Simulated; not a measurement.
**AlH7O2Si2: molecular dynamics**

Purpose: to follow the molecule's vibrations and see whether its bonds hold. The start is relaxed first. Runs: 150 steps of 0.25 fs under a Langevin thermostat at 1500 K; 150 steps of 0.25 fs under a Langevin thermostat at 300 K.

Program: an electronic-structure code. Level of theory: RKS B3LYP/6-31G. These are calculated values, not measurements.

## (1) The structure to begin with

Bond lengths: Al1–H2 1.560 Å, Al1–O3 1.780 Å, O3–Si4 1.680 Å, Si4–H5 1.460 Å, Si4–H6 1.460 Å, Si4–H7 1.460 Å, Al1–O8 1.780 Å, O8–Si9 1.680 Å, Si9–H10 1.460 Å, Si9–H11 1.460 Å, Si9–H12 1.460 Å. Angles (14 of 17 angles, heavy atoms first): O3–Al1–O8 120.0°, Al1–O3–Si4 125.0°, Al1–O8–Si9 125.0°, H2–Al1–O3 120.0°, H2–Al1–O8 120.0°, O3–Si4–H5 109.5°, O3–Si4–H6 109.5°, O3–Si4–H7 109.5°, O8–Si9–H10 109.5°, O8–Si9–H11 109.5°, O8–Si9–H12 109.5°, H5–Si4–H6 109.4°, H5–Si4–H7 109.4°, H6–Si4–H7 109.4°.

As a file:

```xyz
12

Al    0.0000    0.0000    0.0000
H     0.0000    0.0000    1.5600
O     1.5415    0.0000   -0.8900
Si    2.3874   -1.3760   -1.3520
H     1.4599   -2.3514   -1.9176
H     3.3882   -1.0195   -2.3535
H     3.0504   -1.9546   -0.1870
O    -1.5415    0.0000   -0.8900
Si   -2.6907   -1.2238   -0.8267
H    -2.2881   -2.2198    0.1620
H    -3.9833   -0.6595   -0.4496
H    -2.8007   -1.8572   -2.1376
```

## (2) Relaxing the start

The input, input.yaml:

```yaml
crystal:
  periodic: [false, false, false]
  atoms:
    - { symbol: Al, position_ang: [0.0, 0.0, 0.0] }
    - { symbol: H, position_ang: [0.0, 0.0, 1.56] }
    - { symbol: O, position_ang: [1.5415, 0.0, -0.89] }
    - { symbol: Si, position_ang: [2.3874, -1.376, -1.352] }
    - { symbol: H, position_ang: [1.4599, -2.3514, -1.9176] }
    - { symbol: H, position_ang: [3.3882, -1.0195, -2.3535] }
    - { symbol: H, position_ang: [3.0504, -1.9546, -0.187] }
    - { symbol: O, position_ang: [-1.5415, 0.0, -0.89] }
    - { symbol: Si, position_ang: [-2.6907, -1.2238, -0.8267] }
    - { symbol: H, position_ang: [-2.2881, -2.2198, 0.162] }
    - { symbol: H, position_ang: [-3.9833, -0.6595, -0.4496] }
    - { symbol: H, position_ang: [-2.8007, -1.8572, -2.1376] }
basis:
  gaussian: { orbitals: "6-31G" }
hamiltonian:
  xc: b3lyp
relax:
  f_tol: 0.02
  max_steps: 40
```

Run with:

```
$ dft run input.yaml --threads 1 --pin off --max-ram 2048MiB --backend cpu --events-out ev --progress --plain --runs-dir out
```

The program printed (excerpt; [...] marks lines left out):

```text
Warning: RAYON_NUM_THREADS=1 ignored (pool sized by the plan → 1); use --threads N
[...]
Functional definition: B3LYP
[...]
866 factors; integrals over basis functions are off by at most 1.5e-4 eV
[...]
mean field -26560.23867167 eV, -976.0707680074 hartree, gradient 1.6e-5 eV, S^2 0.000000; 0 other end points of the search recorded, 0 dependent functions left out
[...]
reference -26560.23900116 eV, -976.0707801160 hartree; 32, 32 occupied and 39, 39 virtual orbitals, 866 factors
relax step   1: F+E_penalty+E_count = -26560.23867167 eV  Δ(F+E_penalty+E_count) = +0.000e0 eV  max|allowed force component| = 2.062e0 eV/Å  Δτ_max = 0.0000 Å  (25 SCF iters, accepted)
[...]
relax step   3: F+E_penalty+E_count = -26560.77170094 eV  Δ(F+E_penalty+E_count) = -1.735e-1 eV  max|allowed force component| = 5.768e-1 eV/Å  Δτ_max = 0.1909 Å  (27 SCF iters, accepted)
[...]
relax step   5: F+E_penalty+E_count = -26561.04307416 eV  Δ(F+E_penalty+E_count) = -1.279e-1 eV  max|allowed force component| = 2.395e-1 eV/Å  Δτ_max = 0.1926 Å  (27 SCF iters, accepted)
[...]
relax step   7: F+E_penalty+E_count = -26561.20957055 eV  Δ(F+E_penalty+E_count) = -6.709e-2 eV  max|allowed force component| = 1.753e-1 eV/Å  Δτ_max = 0.2000 Å  (27 SCF iters, accepted)
[...]
relax step   9: F+E_penalty+E_count = -26561.23935849 eV  Δ(F+E_penalty+E_count) = -2.489e-3 eV  max|allowed force component| = 5.667e-2 eV/Å  Δτ_max = 0.0616 Å  (29 SCF iters, accepted)
[...]
866 factors; integrals over basis functions are off by at most 1.7e-4 eV
[...]
mean field -26561.23990150 eV, -976.1075625250 hartree, gradient 2.0e-5 eV, S^2 0.000000; 1 other end points of the search recorded, 0 dependent functions left out
[...]
reference -26561.24023720 eV, -976.1075748618 hartree; 32, 32 occupied and 39, 39 virtual orbitals, 866 factors
Total energy: -26561.24023720 eV, -976.1075748618 hartree
Atom 0 at     0.011213    -0.096767     0.140383 Å, force    -0.003314    -0.013501    -0.017931 eV/Å
Atom 1 at     0.170521     1.050169     1.218169 Å, force     0.002367     0.014965     0.018022 eV/Å
Atom 2 at     1.403338    -0.746069    -0.601292 Å, force     0.010360    -0.004950    -0.011875 eV/Å
Atom 3 at     2.714099    -1.460933    -1.406200 Å, force    -0.011028     0.000702     0.015138 eV/Å
Atom 4 at     2.249485    -2.601137    -2.271675 Å, force    -0.000094     0.001666    -0.000577 eV/Å
Atom 5 at     3.400622    -0.445873    -2.277575 Å, force    -0.002269     0.003786    -0.002724 eV/Å
Atom 6 at     3.703652    -1.992001    -0.406241 Å, force     0.000510    -0.001345     0.000893 eV/Å
Atom 7 at    -1.549315    -0.657172    -0.259961 Å, force    -0.007499    -0.002855    -0.010426 eV/Å
Atom 8 at    -3.048941    -1.283992    -0.744298 Å, force     0.009169     0.000952     0.012753 eV/Å
Atom 9 at    -3.368081    -2.524876     0.042725 Å, force    -0.001037    -0.006782     0.002323 eV/Å
Atom 10 at    -4.134415    -0.270530    -0.508277 Å, force     0.001867     0.005378    -0.002200 eV/Å
Atom 11 at    -3.029078    -1.632619    -2.207757 Å, force     0.000968     0.001984    -0.003396 eV/Å
Dipole moment:    -0.009912    -0.083961    -0.081431 e Å
```

Wall time 38 s (1 thread of Intel Xeon 6975P-C (Granite Rapids), shared host); peak memory 0.18 GiB.

Step by step:

```csv
step,energy from step 1 (eV),largest force component (eV/Å)
1,0.0000,2.0620
2,-0.3595,1.0733
3,-0.5330,0.5768
4,-0.6765,0.4388
5,-0.8044,0.2395
6,-0.9038,0.2055
7,-0.9709,0.1753
8,-0.9982,0.1078
9,-1.0007,0.0567
10,-1.0011,0.0065
11,-1.0012,0.0180
```

Step 1 is the start.

After: Bond lengths: Al1–H2 1.582 Å, Al1–O3 1.706 Å, O3–Si4 1.696 Å, Si4–H5 1.505 Å, Si4–H6 1.504 Å, Si4–H7 1.504 Å, Al1–O8 1.706 Å, O8–Si9 1.696 Å, Si9–H10 1.504 Å, Si9–H11 1.504 Å, Si9–H12 1.505 Å. Angles (14 of 17 angles, heavy atoms first): O3–Al1–O8 121.3°, Al1–O3–Si4 175.9°, Al1–O8–Si9 175.9°, H2–Al1–O3 119.3°, H2–Al1–O8 119.4°, O3–Si4–H5 110.7°, O3–Si4–H6 110.1°, O3–Si4–H7 110.0°, O8–Si9–H10 110.1°, O8–Si9–H11 110.1°, O8–Si9–H12 110.6°, H5–Si4–H6 108.6°, H5–Si4–H7 108.5°, H6–Si4–H7 108.9°.

## (3) Run 1

150 steps of 0.25 fs under a Langevin thermostat at 1500 K, from the relaxed start.

The input, input.yaml:

```yaml
crystal:
  periodic: [false, false, false]
  atoms:
    - { symbol: Al, position_ang: [0.011213, -0.096767, 0.140383] }
    - { symbol: H, position_ang: [0.170521, 1.050169, 1.218169] }
    - { symbol: O, position_ang: [1.403338, -0.746069, -0.601292] }
    - { symbol: Si, position_ang: [2.714099, -1.460933, -1.4062] }
    - { symbol: H, position_ang: [2.249485, -2.601137, -2.271675] }
    - { symbol: H, position_ang: [3.400622, -0.445873, -2.277575] }
    - { symbol: H, position_ang: [3.703652, -1.992001, -0.406241] }
    - { symbol: O, position_ang: [-1.549315, -0.657172, -0.259961] }
    - { symbol: Si, position_ang: [-3.048941, -1.283992, -0.744298] }
    - { symbol: H, position_ang: [-3.368081, -2.524876, 0.042725] }
    - { symbol: H, position_ang: [-4.134415, -0.27053, -0.508277] }
    - { symbol: H, position_ang: [-3.029078, -1.632619, -2.207757] }
basis:
  gaussian: { orbitals: "6-31G" }
hamiltonian:
  xc: b3lyp
md:
  timestep: 0.25
  n_steps: 150
  ensemble: nvt_langevin
  temperature: 1500.0
  initial_velocities: maxwell_boltzmann
  seed: 272120
  friction: 0.05
```

Run with:

```
$ dft run input.yaml --threads 1 --pin off --max-ram 2048MiB --backend cpu --events-out ev --progress --plain --runs-dir out
```

The program printed (excerpt; [...] marks lines left out):

```text
Warning: RAYON_NUM_THREADS=1 ignored (pool sized by the plan → 1); use --threads N
[...]
[... 1 set-up line as earlier in the session ...]
[...]
866 factors; integrals over basis functions are off by at most 1.7e-4 eV
[...]
mean field -26561.23989881 eV, -976.1075624261 hartree, gradient 2.0e-5 eV, S^2 0.000000; 0 other end points of the search recorded, 0 dependent functions left out
[...]
reference -26561.24023458 eV, -976.1075747655 hartree; 32, 32 occupied and 39, 39 virtual orbitals, 866 factors
md step     0: t =     0.00 fs  T =  1375.0 K  F+E_penalty+E_count = -26561.23989881 eV  E_kin = 2.132790 eV  (25 SCF iters)
[...]
md step    18: t =     4.50 fs  T =  1221.6 K  F+E_penalty+E_count = -26560.82296246 eV  E_kin = 1.894781 eV  (23 SCF iters)
[...]
md step    36: t =     9.00 fs  T =  1125.2 K  F+E_penalty+E_count = -26560.47092763 eV  E_kin = 1.745251 eV  (23 SCF iters)
[...]
md step    54: t =    13.50 fs  T =  1006.5 K  F+E_penalty+E_count = -26560.19893284 eV  E_kin = 1.561208 eV  (23 SCF iters)
[...]
md step    72: t =    18.00 fs  T =  1043.4 K  F+E_penalty+E_count = -26560.47540753 eV  E_kin = 1.618477 eV  (24 SCF iters)
md step    73: t =    18.25 fs  T =  1081.5 K  F+E_penalty+E_count = -26560.46271423 eV  E_kin = 1.677483 eV  (23 SCF iters)
```

## (4) More of the same log: dynamics from the start

Output, continued (excerpt; [...] marks lines left out):

```text
md step    74: t =    18.50 fs  T =  1023.4 K  F+E_penalty+E_count = -26560.45026839 eV  E_kin = 1.587345 eV  (24 SCF iters)
[...]
md step    93: t =    23.25 fs  T =   932.9 K  F+E_penalty+E_count = -26560.42996767 eV  E_kin = 1.447044 eV  (23 SCF iters)
[...]
md step   112: t =    28.00 fs  T =   936.6 K  F+E_penalty+E_count = -26560.24273250 eV  E_kin = 1.452739 eV  (23 SCF iters)
[...]
md step   131: t =    32.75 fs  T =   914.1 K  F+E_penalty+E_count = -26559.85983730 eV  E_kin = 1.417848 eV  (23 SCF iters)
[...]
md step   149: t =    37.25 fs  T =  1354.1 K  F+E_penalty+E_count = -26559.96179394 eV  E_kin = 2.100419 eV  (31 SCF iters)
[...]
md step   150: t =    37.50 fs  T =  1376.3 K  F+E_penalty+E_count = -26559.91955294 eV  E_kin = 2.134796 eV  (27 SCF iters)
Total energy: -26559.91988757 eV, -976.0590529079 hartree
[...]
Atom 2 at     1.311261    -0.806200    -0.149349 Å, force     0.070169    -0.203245     0.080518 eV/Å
Atom 3 at     2.496638    -1.523454    -1.165283 Å, force     0.050317    -1.131228    -1.451504 eV/Å
Atom 4 at     1.820466    -2.502295    -2.248092 Å, force     0.419988     0.649335     1.041275 eV/Å
Atom 5 at     2.789429    -0.289891    -1.997463 Å, force     0.768509    -0.300682     0.029284 eV/Å
Atom 6 at     3.799726    -2.454247    -0.683222 Å, force    -1.598467     1.460664    -0.040292 eV/Å
Atom 7 at    -1.605862    -0.686112    -0.490574 Å, force     2.191133     1.897194     1.000709 eV/Å
Atom 8 at    -3.041307    -1.397639    -0.749577 Å, force    -0.771998    -2.997830    -0.533458 eV/Å
Atom 9 at    -3.159078    -2.826363    -0.264320 Å, force     0.276380     0.047606     0.708950 eV/Å
Atom 10 at    -4.217720    -0.810596    -0.177470 Å, force    -0.975798     1.074932     0.210749 eV/Å
Atom 11 at    -2.995297    -1.839997    -2.130862 Å, force    -0.550694     0.483659    -1.342705 eV/Å
Dipole moment:    -0.043049     0.285474    -0.073347 e Å
```

It took 6.8 min on 1 thread of Intel Xeon 6975P-C (Granite Rapids), shared host; peak memory 0.18 GiB.

## (5) What the atoms did

One step in 8; energies are changes from step 0:

```
time (fs)  T (K)  potential energy change (meV/atom)
      0.0   1375                                 0.0
      2.0   1226                                18.2
      4.0   1266                                33.7
      6.0   1040                                38.4
      8.0   1049                                51.6
     10.0   1098                                76.5
     12.0   1060                                82.0
     14.0   1125                                85.2
     16.0   1133                                69.2
     18.0   1043                                63.7
     20.0    977                                69.1
     22.0    793                                69.6
     24.0    904                                69.6
     26.0    874                                76.5
     28.0    937                                83.1
     30.0    977                                96.1
     32.0    950                               111.0
     34.0   1023                               105.4
     36.0   1243                                98.0
     37.5   1376                               110.0
```

time (fs), T (K) and a bar:
```
      0.0       1375 ##############################
      1.8       1269 ##########################
      3.2       1348 #############################
      5.0       1246 #########################
      6.5        940 ############
      8.2       1080 ##################
      9.8       1151 #####################
     11.5       1058 #################
     13.0       1076 #################
     14.8        938 ############
     16.2       1092 ##################
     18.0       1043 ################
     19.5        930 ###########
     21.2        966 #############
     22.8        994 ##############
     24.5        884 #########
     26.0        874 #########
     27.8        960 #############
     29.2        660 
     31.0       1045 ################
     32.5        915 ###########
     34.2       1015 ###############
     35.8       1262 #########################
     37.5       1376 ##############################
```

## (6) Positions and forces

Extended XYZ, with forces in eV/Å:

```xyz
12
time_fs=4.8 T=1265 dE=0.4268
Al    0.001   -0.108    0.167   -1.411    1.089    1.007
H     0.094    1.157    1.295   -0.108   -0.942   -0.806
O     1.417   -0.733   -0.464    1.445   -0.490   -1.491
Si    2.687   -1.462   -1.409    0.622    0.708    2.847
H     2.184   -2.702   -1.947   -0.344   -0.785   -0.821
H     3.505   -0.576   -2.286   -0.464    0.229   -0.476
H     3.748   -1.816   -0.334   -0.410   -0.071   -0.506
O    -1.554   -0.700   -0.325    1.189    0.623    0.434
Si   -3.046   -1.298   -0.797   -0.134   -0.398   -0.880
H    -3.316   -2.549   -0.041   -0.088   -0.385    0.053
H    -4.161   -0.365   -0.426   -0.029    0.165   -0.229
H    -2.978   -1.620   -2.329   -0.266    0.257    0.868
12
time_fs=9.5 T=1126 dE=0.8501
Al   -0.011   -0.085    0.218   -1.224   -0.411   -0.559
H    -0.035    1.170    1.170    0.103    0.021    0.129
O     1.458   -0.751   -0.357   -0.393    0.414   -1.096
Si    2.639   -1.458   -1.392   -0.474   -2.244    2.146
H     2.051   -2.906   -1.987    0.796    1.884    0.403
H     3.483   -0.637   -2.255   -0.239    0.648   -1.052
H     3.616   -1.664   -0.254    0.299   -0.684   -0.392
O    -1.562   -0.699   -0.337    1.716    0.464    0.649
Si   -3.042   -1.330   -0.824   -0.861    0.746    1.738
H    -3.354   -2.614   -0.065    0.105    0.062   -0.427
H    -4.141   -0.325   -0.299    0.524   -0.652   -0.681
H    -2.959   -1.454   -2.272   -0.352   -0.248   -0.858
12
time_fs=14.0 T=1125 dE=1.0227
Al   -0.043   -0.045    0.245   -0.012   -2.194   -1.746
H    -0.121    1.146    1.072    0.095    1.837    1.406
O     1.463   -0.762   -0.259   -0.961    0.801   -1.052
Si    2.604   -1.459   -1.360   -0.618   -1.834    1.458
H     2.026   -2.804   -2.048    0.481    1.361    0.486
H     3.411   -0.687   -2.327   -0.273    0.605   -0.471
H     3.504   -1.766   -0.224    0.857   -0.640   -0.233
O    -1.559   -0.655   -0.318   -0.112   -0.588   -0.106
Si   -3.048   -1.366   -0.827   -0.261    0.041    1.028
H    -3.445   -2.756   -0.146    0.726    0.813   -0.749
H    -4.127   -0.490   -0.106    0.374   -0.266   -0.953
H    -3.015   -1.456   -2.385   -0.295    0.064    0.933
12
time_fs=18.8 T=990 dE=0.7969
Al   -0.091   -0.025    0.252    1.345   -0.031    0.033
H    -0.095    1.276    1.188    0.071   -0.248   -0.119
O     1.459   -0.775   -0.177   -0.832    0.390   -1.117
Si    2.581   -1.493   -1.309    0.943    1.551    0.957
H     2.216   -2.678   -2.023   -1.045   -1.044   -0.828
H     3.269   -0.570   -2.447   -0.778   -0.506    1.259
H     3.540   -2.049   -0.322    0.692    0.112   -0.038
O    -1.561   -0.624   -0.326   -1.035   -0.997   -0.538
Si   -3.046   -1.383   -0.812    0.426    1.188    0.821
H    -3.397   -2.647   -0.153    0.460   -0.957    0.125
H    -4.092   -0.569   -0.061   -0.069    0.263   -0.842
H    -3.065   -1.583   -2.315   -0.179    0.280    0.288
12
time_fs=23.5 T=1023 dE=0.8133
Al   -0.138    0.003    0.227    2.041    1.040    1.182
H    -0.108    1.413    1.267   -0.050   -1.338   -1.017
O     1.426   -0.766   -0.125   -0.219   -0.253   -1.279
Si    2.570   -1.517   -1.277   -0.667    0.261    1.989
H     2.193   -2.625   -2.169   -0.864   -0.559   -0.258
H     2.940   -0.502   -2.285    0.556    0.507    0.025
H     3.570   -2.243   -0.382    0.110    0.659   -0.323
O    -1.572   -0.636   -0.338   -0.890   -0.800   -0.634
Si   -3.043   -1.387   -0.789    0.551   -0.749    1.389
H    -3.287   -2.782   -0.161    0.364    0.554   -0.110
H    -4.002   -0.499   -0.130   -0.857    0.372   -0.190
H    -3.152   -1.671   -2.219   -0.076    0.304   -0.775
12
time_fs=28.0 T=937 dE=0.9972
Al   -0.148    0.032    0.189    1.683    0.238    0.841
H    -0.051    1.389    1.201   -0.237   -0.947   -0.810
O     1.405   -0.782   -0.093   -0.294   -0.425   -0.865
Si    2.566   -1.527   -1.225   -1.678    0.946    0.184
H     2.110   -2.629   -2.201   -0.331    0.485    0.239
H     2.789   -0.244   -2.083    0.734   -0.933    0.341
H     3.533   -2.364   -0.446    0.491    0.590    0.122
O    -1.581   -0.645   -0.408    0.919    0.228    0.070
Si   -3.023   -1.378   -0.780   -1.346   -1.571    0.276
H    -3.205   -2.874   -0.224    0.242    1.311   -0.025
H    -4.006   -0.411   -0.073   -0.054   -0.665   -0.743
H    -3.144   -1.749   -2.269   -0.127    0.744    0.370
12
time_fs=32.8 T=914 dE=1.3801
Al   -0.157    0.060    0.123    1.422   -1.769   -0.305
H    -0.011    1.242    1.079   -0.214    0.781    0.376
O     1.376   -0.808   -0.116   -0.726   -0.244   -0.249
Si    2.528   -1.540   -1.207   -1.053    4.375    0.517
H     2.055   -2.472   -2.121   -1.359   -1.496   -1.835
H     2.773   -0.117   -1.986    0.667   -1.745    0.437
H     3.520   -2.373   -0.602    1.384   -0.161    1.013
O    -1.589   -0.651   -0.475    1.522    0.967    0.709
Si   -3.029   -1.383   -0.766   -1.649   -0.838   -1.136
H    -3.177   -2.795   -0.328    0.070   -0.248    0.878
H    -4.135   -0.508   -0.058    0.498   -0.624   -0.911
H    -2.990   -1.817   -2.272   -0.562    1.001    0.506
12
time_fs=37.5 T=1376 dE=1.3203
Al   -0.167    0.085    0.053    0.311   -0.850    0.814
H    -0.089    1.300    1.118   -0.190   -0.130   -0.517
O     1.311   -0.806   -0.149    0.070   -0.203    0.081
Si    2.497   -1.524   -1.165    0.050   -1.131   -1.452
H     1.821   -2.502   -2.248    0.420    0.649    1.041
H     2.789   -0.290   -1.998    0.768   -0.301    0.029
H     3.800   -2.454   -0.683   -1.599    1.461   -0.040
O    -1.606   -0.686   -0.491    2.191    1.897    1.001
Si   -3.041   -1.398   -0.750   -0.772   -2.998   -0.533
H    -3.159   -2.826   -0.264    0.276    0.048    0.709
H    -4.218   -0.811   -0.177   -0.976    1.075    0.211
H    -2.995   -1.840   -2.131   -0.551    0.484   -1.343
```

On run 1: Against a set 1500 K the second half averages 1001 K with a spread of 177 K; 87 meV/atom has gone into potential energy, and a thermostat that acts over some 20 fs has not made it up in 38 fs. No bond forms or breaks.

## (7) Run 2

150 steps of 0.25 fs under a Langevin thermostat at 300 K, starting from the last frame of an earlier run, with new velocities.

The input, input.yaml:

```yaml
crystal:
  periodic: [false, false, false]
  atoms:
    - { symbol: Al, position_ang: [-0.166888, 0.08537, 0.052712] }
    - { symbol: H, position_ang: [-0.088871, 1.299536, 1.117608] }
    - { symbol: O, position_ang: [1.311261, -0.8062, -0.149349] }
    - { symbol: Si, position_ang: [2.496638, -1.523454, -1.165283] }
    - { symbol: H, position_ang: [1.820466, -2.502295, -2.248092] }
    - { symbol: H, position_ang: [2.789429, -0.289891, -1.997463] }
    - { symbol: H, position_ang: [3.799726, -2.454247, -0.683222] }
    - { symbol: O, position_ang: [-1.605862, -0.686112, -0.490574] }
    - { symbol: Si, position_ang: [-3.041307, -1.397639, -0.749577] }
    - { symbol: H, position_ang: [-3.159078, -2.826363, -0.26432] }
    - { symbol: H, position_ang: [-4.21772, -0.810596, -0.17747] }
    - { symbol: H, position_ang: [-2.995297, -1.839997, -2.130862] }
basis:
  gaussian: { orbitals: "6-31G" }
hamiltonian:
  xc: b3lyp
md:
  timestep: 0.25
  n_steps: 150
  ensemble: nvt_langevin
  temperature: 300.0
  initial_velocities: maxwell_boltzmann
  seed: 545058
  friction: 0.01
```

Run with:

```
$ dft run input.yaml --threads 1 --pin off --max-ram 2048MiB --backend cpu --events-out ev --progress --plain --runs-dir out
```

The program printed (excerpt; [...] marks lines left out):

```text
Warning: RAYON_NUM_THREADS=1 ignored (pool sized by the plan → 1); use --threads N
[...]
[... 1 set-up line as earlier in the session ...]
[...]
867 factors; integrals over basis functions are off by at most 1.7e-4 eV
[...]
mean field -26559.91954509 eV, -976.0590403220 hartree, gradient 4.5e-5 eV, S^2 0.000000; 0 other end points of the search recorded, 0 dependent functions left out
[...]
reference -26559.91988073 eV, -976.0590526565 hartree; 32, 32 occupied and 39, 39 virtual orbitals, 867 factors
md step     0: t =     0.00 fs  T =   275.0 K  F+E_penalty+E_count = -26559.91954509 eV  E_kin = 0.426558 eV  (25 SCF iters)
[...]
md step    18: t =     4.50 fs  T =   566.8 K  F+E_penalty+E_count = -26560.42586908 eV  E_kin = 0.879111 eV  (23 SCF iters)
[...]
md step    36: t =     9.00 fs  T =   799.1 K  F+E_penalty+E_count = -26560.75868173 eV  E_kin = 1.239507 eV  (25 SCF iters)
[...]
md step    54: t =    13.50 fs  T =   454.3 K  F+E_penalty+E_count = -26560.34640796 eV  E_kin = 0.704745 eV  (23 SCF iters)
[...]
md step    72: t =    18.00 fs  T =   519.9 K  F+E_penalty+E_count = -26560.44191867 eV  E_kin = 0.806406 eV  (24 SCF iters)
md step    73: t =    18.25 fs  T =   527.3 K  F+E_penalty+E_count = -26560.45375666 eV  E_kin = 0.817885 eV  (23 SCF iters)
```

(Continued in part 2 of 2.)
